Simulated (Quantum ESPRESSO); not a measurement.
Input of a Quantum ESPRESSO 7.5 run:

Contents of pw.in:

```
&CONTROL
  calculation = 'vc-relax'
  prefix = 'pwscf'
  outdir = './tmp'
  pseudo_dir = './pseudo'
  tprnfor = .true.
  tstress = .true.
  disk_io = 'low'
  nstep = 40
  forc_conv_thr = 0.0004
  etot_conv_thr = 1d-05
/
&SYSTEM
  ibrav = 0
  nat = 2
  ntyp = 2
  ecutwfc = 84
  nbnd = 24
  input_dft = 'pbesol'
  occupations = 'smearing'
  smearing = 'fd'
  degauss = 0.00367493
/
&ELECTRONS
  conv_thr = 4d-10
  electron_maxstep = 120
  mixing_beta = 0.5
/
&IONS
  ion_dynamics = 'bfgs'
/
&CELL
  cell_dynamics = 'bfgs'
  press = 0
  press_conv_thr = 0.3
/
ATOMIC_SPECIES
Ru   101.0700 Ru.upf
Ir   192.2170 Ir.upf
CELL_PARAMETERS angstrom
   2.7576862800    0.0000000000    0.0000000000
   0.0000000000    2.7576862800    0.0000000000
   0.0000000000    0.0000000000    3.8997364100
ATOMIC_POSITIONS crystal
Ru     0.0000000000    0.0000000000    0.0000000000
Ir     0.5000000000    0.5000000000    0.5000000000
K_POINTS automatic
10 10 7 0 0 0
```

Potentials or basis: PseudoDojo 0.4.1 SR PBE standard.

Command:

```bash
$ OMP_NUM_THREADS=1 pw.x -in pw.in > pw.out
```

(1) Predict the space group after relaxing (to 0.05 Å).

(2) What does it give for the relaxed volume?

Results:

(1) P4/mmm (No. 123).

(2) 13.69 Å³/atom.

Caveat: the potentials were made for another functional, which shifts forces and pressure.

The PBEsol cell relaxation behind this (2 atoms in its input) took 5.8 min of wall time on one thread of Intel Xeon at 2.7 GHz. The host was shared with other jobs.
